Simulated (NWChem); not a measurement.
# the pair SnNH2F···CH2O: a chain of runs

We compute a single-point energy (singlet CH4FNOSn, B3LYP-D3(0)/3-21G), then a single-point energy (singlet SnNH2F, B3LYP-D3(0)/3-21G), then a single-point energy (singlet CH2O, B3LYP-D3(0)/3-21G), then the energy (singlet SnNH2F, B3LYP-D3(0)/3-21G), then a single-point energy (singlet CH2O, B3LYP-D3(0)/3-21G) of CH4FNOSn and its partners. 

Program for the calculation: NWChem 7.3.0.

### Step 1. The structure to begin with

The species is CH4FNOSn (9 atoms), meant as a singlet with charge 0. The two molecules were placed rigidly side by side, at 1.1 times their contact distance; the pair isn't optimised.

Bond lengths: N1–Sn2 2.003 Å, Sn2–F3 1.951 Å, C6–O7 1.195 Å, N1–H4 1.008 Å, N1–H5 1.010 Å, C6–H8 1.109 Å, C6–H9 1.109 Å. Angles: N1–Sn2–F3 92.0°, Sn2–N1–H4 126.2°, Sn2–N1–H5 121.8°, O7–C6–H8 122.0°, O7–C6–H9 122.0°, H4–N1–H5 112.0°, H8–C6–H9 116.0°.

### Step 2. A single-point energy at B3LYP-D3(0)/3-21G (run 1)

File nw.nw:

```
start nw
memory stack 880 mb heap 220 mb global 1100 mb

geometry units angstroms noautosym nocenter noautoz
   N    -0.312880    0.510240   -0.385000
   Sn    0.328920   -0.038960    1.431500
   F     0.956920   -1.761160    0.762600
   H    -0.756780    1.384040   -0.620800
   H    -0.216180   -0.094160   -1.188300
   C    -2.552030    4.803880   -0.398200
   O    -1.877130    4.035890    0.221170
   H    -3.658560    4.802320   -0.329130
   H    -2.109310    5.560910   -1.076630
end

basis "ao basis" spherical bse
   * library 3-21G
end

dft
   xc b3lyp
   mult 1
   disp vdw 3
   grid fine
   convergence energy 1e-08
   iterations 100
   mulliken
   noprint "final vectors analysis"
end

task dft
```

Started as:

```bash
$ nwchem nw.nw > nw.out
```

Standard output:

```text
[...]
          Wavefunction type:  closed shell.
          No. of atoms     :     9
          No. of electrons :    84
[...]
          Charge           :     0
          Spin multiplicity:     1
[...]
          AO basis - number of functions:    75
[...]
              XC Information
              --------------
                         B3LYP Method XC Potential
                     Hartree-Fock (Exact) Exchange  0.200
                        Slater Exchange Functional  0.800 local
                    Becke 1988 Exchange Functional  0.720 non-local
              Lee-Yang-Parr Correlation Functional  0.810
                  VWN I RPA Correlation Functional  0.190 local
[...]
 d= 0,ls=0.0,diis     1  -6267.5078978631 -6.66D+03  3.41D-02  1.61D+00     0.8
[...]
 d= 0,ls=0.0,diis    11  -6267.7100905991 -4.70D-09  6.76D-07  1.75D-09     6.2
         Total DFT energy =    -6267.710090599146
      One electron energy =    -9434.980011550746
           Coulomb energy =     2965.941774924926
    Exchange-Corr. energy =     -194.114502666839
 Nuclear repulsion energy =      395.444871694259
    Dispersion correction =       -0.002223000745
[...]
      Total Density - Mulliken Population Analysis
     ---------------------------------------------
    Atom       Charge   Shell Charges
 -----------   ------   -------------------------------------------------------
    1 N    7     7.88   1.99  0.38  1.85  1.30  2.36
    2 Sn  50    49.27   2.00  2.00  6.00  2.00  5.99  2.00  5.94  1.03  1.02  0.81  0.51 10.00  9.99
    3 F    9     9.44   1.98  0.44  2.49  1.54  2.99
    4 H    1     0.70   0.45  0.25
    5 H    1     0.71   0.45  0.26
    6 C    6     5.92   1.98  0.43  1.62  0.84  1.05
    7 O    8     8.38   1.99  0.44  2.13  1.52  2.30
    8 H    1     0.85   0.48  0.36
    9 H    1     0.85   0.48  0.36
[...]
```

Run time: 6.9 s. Hardware: 1 thread of Intel Xeon 6975P-C (Granite Rapids), shared host; peak memory 0.12 GiB.

### Step 3. SnNH2F: a single-point energy at B3LYP-D3(0)/3-21G (run 2)

File fh2nsn.nw:

```
start fh2nsn
title "FH2NSn"
memory 2200 mb

geometry noautosym nocenter noautoz
  N     -0.312880     0.510240    -0.385000
  Sn     0.328920    -0.038960     1.431500
  F      0.956920    -1.761160     0.762600
  H     -0.756780     1.384040    -0.620800
  H     -0.216180    -0.094160    -1.188300
end

basis spherical bse
  N library 3-21G
  Sn library 3-21G
  F library 3-21G
  H library 3-21G
end

dft
  xc b3lyp
  mult 1
  disp vdw 3
  grid fine
  convergence energy 1e-08
  maxiter 100
  mulliken
  print low
end

task dft energy
```

Started as:

```bash
$ nwchem fh2nsn.nw > fh2nsn.out
```

Standard output:

```text
[...]
 d= 0,ls=0.0,diis     1  -6153.7416287232 -6.41D+03  3.95D-02  8.54D-01     0.5
[...]
 d= 0,ls=0.0,diis     8  -6153.8463660250  3.05D-09  3.34D-06  8.42D-08     3.2
         Total DFT energy =    -6153.846366025009
      One electron energy =    -9002.493594678204
           Coulomb energy =     2771.693250466700
    Exchange-Corr. energy =     -179.442844651105
 Nuclear repulsion energy =      256.397745590189
    Dispersion correction =       -0.000922752589
[...]
      Total Density - Mulliken Population Analysis
     ---------------------------------------------
    Atom       Charge   Shell Charges
 -----------   ------   -------------------------------------------------------
    1 N    7     7.88   1.99  0.38  1.85  1.30  2.36
    2 Sn  50    49.27   2.00  2.00  6.00  2.00  5.99  2.00  5.94  1.03  1.02  0.81  0.51 10.00  9.99
    3 F    9     9.44   1.98  0.44  2.49  1.54  2.99
    4 H    1     0.71   0.45  0.25
    5 H    1     0.70   0.45  0.25
[...]
```

It took 3.9 s on 1 thread of Intel Xeon 6975P-C (Granite Rapids), shared host; peak memory 0.12 GiB.

### Step 4. CH2O: the energy at B3LYP-D3(0)/3-21G (run 3)

File geom.nw:

```
start geom
title "CH2O"
memory stack 880 mb heap 220 mb global 1100 mb

geometry units angstrom noautosym nocenter noautoz
   C     -2.552030     4.803880    -0.398200
   O     -1.877130     4.035890     0.221170
   H     -3.658560     4.802320    -0.329130
   H     -2.109310     5.560910    -1.076630
end

basis spherical bse
   * library 3-21G
end

dft
   xc b3lyp
   disp vdw 3
   grid fine
   convergence energy 1e-08
   iterations 100
   mulliken
   noprint "final vectors analysis"
end

task dft energy
```

Started as:

```bash
$ nwchem geom.nw > geom.out
```

Standard output:

```text
[...]
          Wavefunction type:  closed shell.
          No. of atoms     :     4
          No. of electrons :    16
[...]
          Charge           :     0
          Spin multiplicity:     1
[...]
          AO basis - number of functions:    22
[...]
              XC Information
              --------------
                         B3LYP Method XC Potential
                     Hartree-Fock (Exact) Exchange  0.200
                        Slater Exchange Functional  0.800 local
                    Becke 1988 Exchange Functional  0.720 non-local
              Lee-Yang-Parr Correlation Functional  0.810
                  VWN I RPA Correlation Functional  0.190 local
[...]
 d= 0,ls=0.0,diis     1   -113.7584346576 -1.45D+02  7.46D-02  7.75D-01     0.2
[...]
 d= 0,ls=0.0,diis     8   -113.8600143613  1.00D-09  2.88D-06  1.46D-08     0.6
         Total DFT energy =     -113.860014361328
      One electron energy =     -216.910959165565
           Coulomb energy =       86.264842115114
    Exchange-Corr. energy =      -14.671459794144
 Nuclear repulsion energy =       31.457953329262
    Dispersion correction =       -0.000390845995
[...]
      Total Density - Mulliken Population Analysis
     ---------------------------------------------
    Atom       Charge   Shell Charges
 -----------   ------   -------------------------------------------------------
    1 C    6     5.92   1.98  0.43  1.62  0.84  1.05
    2 O    8     8.37   1.99  0.44  2.12  1.52  2.30
    3 H    1     0.85   0.48  0.37
    4 H    1     0.85   0.48  0.37
[...]
```

Run time: 1.3 s. Hardware: 1 thread of Intel Xeon 6975P-C (Granite Rapids), shared host; peak memory 0.11 GiB.

### Step 5. SnNH2F among ghost functions: the energy at B3LYP-D3(0)/3-21G (with ghost functions) (run 4)

File mol.nw:

```
start mol
title "FH2NSn energy"
memory 2200 mb
geometry units angstrom noautosym nocenter noautoz
  N       -0.312880       0.510240      -0.385000
  Sn       0.328920      -0.038960       1.431500
  F        0.956920      -1.761160       0.762600
  H       -0.756780       1.384040      -0.620800
  H       -0.216180      -0.094160      -1.188300
  bqC     -2.552030     4.803880    -0.398200
  bqO     -1.877130     4.035890     0.221170
  bqH     -3.658560     4.802320    -0.329130
  bqH     -2.109310     5.560910    -1.076630
end
basis spherical bse
  N library 3-21G
  Sn library 3-21G
  F library 3-21G
  H library 3-21G
  bqC library C 3-21G
  bqO library O 3-21G
  bqH library H 3-21G
end
dft
  xc b3lyp
  disp vdw 3
  grid fine
  convergence energy 1e-08
  maxiter 100
  mulliken
  noprint "final vectors analysis"
end
task dft energy
```

Started as:

```bash
$ nwchem mol.nw > mol.out
```

Standard output:

```text
[...]
          Wavefunction type:  closed shell.
          No. of atoms     :     9
          No. of electrons :    68
[...]
          Charge           :     0
          Spin multiplicity:     1
[...]
          AO basis - number of functions:    75
[...]
              XC Information
              --------------
                         B3LYP Method XC Potential
                     Hartree-Fock (Exact) Exchange  0.200
                        Slater Exchange Functional  0.800 local
                    Becke 1988 Exchange Functional  0.720 non-local
              Lee-Yang-Parr Correlation Functional  0.810
                  VWN I RPA Correlation Functional  0.190 local
[...]
 d= 0,ls=0.0,diis     1  -6153.7416732450 -6.41D+03  2.79D-02  8.54D-01     0.9
[...]
 d= 0,ls=0.0,diis     8  -6153.8464105623  3.03D-09  2.36D-06  8.38D-08     5.1
         Total DFT energy =    -6153.846410562315
      One electron energy =    -9002.490895016266
           Coulomb energy =     2771.690407211384
    Exchange-Corr. energy =     -179.442745595032
 Nuclear repulsion energy =      256.397745590189
    Dispersion correction =       -0.000922752589
[...]
      Total Density - Mulliken Population Analysis
     ---------------------------------------------
    Atom       Charge   Shell Charges
 -----------   ------   -------------------------------------------------------
    1 N    7     7.88   1.99  0.38  1.85  1.30  2.36
    2 Sn  50    49.27   2.00  2.00  6.00  2.00  5.99  2.00  5.94  1.03  1.02  0.81  0.51 10.00  9.99
    3 F    9     9.44   1.98  0.44  2.49  1.54  2.99
    4 H    1     0.71   0.45  0.25
    5 H    1     0.70   0.45  0.25
    6 X    0     0.00  -0.00 -0.00 -0.00  0.00  0.00
    7 X    0     0.00  -0.00 -0.00 -0.00 -0.00  0.00
    8 X    0     0.00  -0.00  0.00
    9 X    0     0.00  -0.00  0.00
[...]
```

Run time: 6 s. Hardware: 1 thread of Intel Xeon 6975P-C (Granite Rapids), shared host; peak memory 0.12 GiB.

### Step 6. CH2O among ghost functions: a single-point energy at B3LYP-D3(0)/3-21G (with ghost functions) (run 5)

File mol.nw:

```
START mol
memory total 2200 mb

GEOMETRY units atomic noautosym nocenter noautoz
 C     -4.82263776     9.07801754    -0.75248894
 O     -3.54726160     7.62672677     0.41795073
 H     -6.91367641     9.07506956    -0.62196556
 H     -3.98601821    10.50859690    -2.03453584
 bqN     -0.591258     0.964214    -0.727545
 bqSn     0.621569    -0.073624     2.705143
 bqF      1.808317    -3.328110     1.441105
 bqH     -1.430107     2.615457    -1.173142
 bqH     -0.408521    -0.177937    -2.245562
END

BASIS spherical bse
 C library 3-21G
 O library 3-21G
 H library 3-21G
 bqN library N 3-21G
 bqSn library Sn 3-21G
 bqF library F 3-21G
 bqH library H 3-21G
END

DFT
 xc b3lyp
 disp vdw 3
 grid fine
 convergence energy 1e-08
 iterations 100
 mulliken
 noprint "final vectors analysis"
END

TASK dft energy
```

Started as:

```bash
$ nwchem mol.nw > mol.out
```

Standard output:

```text
[...]
          Wavefunction type:  closed shell.
          No. of atoms     :     9
          No. of electrons :    16
[...]
          Charge           :     0
          Spin multiplicity:     1
[...]
          AO basis - number of functions:    75
[...]
              XC Information
              --------------
                         B3LYP Method XC Potential
                     Hartree-Fock (Exact) Exchange  0.200
                        Slater Exchange Functional  0.800 local
                    Becke 1988 Exchange Functional  0.720 non-local
              Lee-Yang-Parr Correlation Functional  0.810
                  VWN I RPA Correlation Functional  0.190 local
[...]
 d= 0,ls=0.0,diis     1   -113.7598467885 -1.45D+02  2.18D-02  7.74D-01     0.6
[...]
 d= 0,ls=0.0,diis     8   -113.8612549915  8.63D-10  7.93D-07  1.27D-08     4.0
         Total DFT energy =     -113.861254991530
      One electron energy =     -216.895229089648
           Coulomb energy =       86.245656339438
    Exchange-Corr. energy =      -14.669242447166
 Nuclear repulsion energy =       31.457951052046
    Dispersion correction =       -0.000390846201
[...]
      Total Density - Mulliken Population Analysis
     ---------------------------------------------
    Atom       Charge   Shell Charges
 -----------   ------   -------------------------------------------------------
    1 C    6     5.92   1.98  0.43  1.62  0.84  1.05
    2 O    8     8.37   1.99  0.44  2.12  1.52  2.30
    3 H    1     0.85   0.48  0.37
    4 H    1     0.85   0.48  0.37
    5 X    0    -0.00  -0.00  0.00 -0.00 -0.00 -0.00
    6 X    0     0.00  -0.00 -0.00 -0.00 -0.00 -0.00  0.00 -0.00 -0.00 -0.00  0.00  0.00 -0.00 -0.00
    7 X    0    -0.00   0.00  0.00 -0.00 -0.00 -0.00
    8 X    0     0.00  -0.00  0.00
    9 X    0    -0.00   0.00 -0.00
[...]
```

Wall time 4.8 s (1 thread of Intel Xeon 6975P-C (Granite Rapids), shared host); peak memory 0.12 GiB.

### Step 7. Summary of results

```
                                                                                                                  quantity           value
                                                                                    run 1, B3LYP-D3(0)/3-21G: total energy  -6267.71009 Eh
                                                                                   run 1, B3LYP-D3(0)/3-21G: dipole moment          4.79 D
                                                                               run 1, B3LYP-D3(0)/3-21G: dispersion energy    -5.84 kJ/mol
                                                                                                      SnNH2F: total energy  -6153.84637 Eh
                                                                                                 SnNH2F: dispersion energy    -2.42 kJ/mol
                                                                                                        CH2O: total energy   -113.86001 Eh
                                                                                                       CH2O: dipole moment          2.00 D
                                                                                                   CH2O: dispersion energy    -1.03 kJ/mol
                                                                                SnNH2F among ghost functions: total energy  -6153.84641 Eh
                                                                               SnNH2F among ghost functions: dipole moment          2.51 D
                                                                           SnNH2F among ghost functions: dispersion energy    -2.42 kJ/mol
                                                                                  CH2O among ghost functions: total energy   -113.86125 Eh
                                                                                 CH2O among ghost functions: dipole moment          2.05 D
                                                                             CH2O among ghost functions: dispersion energy    -1.03 kJ/mol
              interaction energy of the rigid parts SnNH2F and CH2O (parts in their own basis; closest atoms 3.00 Å apart)       -0.101 eV
interaction energy of the rigid parts SnNH2F and CH2O (parts in the whole basis, counterpoise; closest atoms 3.00 Å apart)       -0.066 eV
```

In words: The interaction energy of the rigid parts SnNH2F and CH2O (parts in their own basis; closest atoms 3.00 Å apart) is −0.10 eV (−2.3 kcal/mol): the parts attract. Without counterpoise this holds the superposition error of the basis. The interaction energy of the rigid parts SnNH2F and CH2O (parts in the whole basis, counterpoise; closest atoms 3.00 Å apart) is −0.07 eV (−1.5 kcal/mol): the parts attract. The basis-set superposition error is 3.4 kJ/mol. Relativity is left out (run 1, B3LYP-D3(0)/3-21G) although the molecule holds a heavy atom. Relativity is left out (SnNH2F) although the molecule holds a heavy atom. Mulliken charges (CH2O) run from -0.37 on O2 to +0.15 on H3.
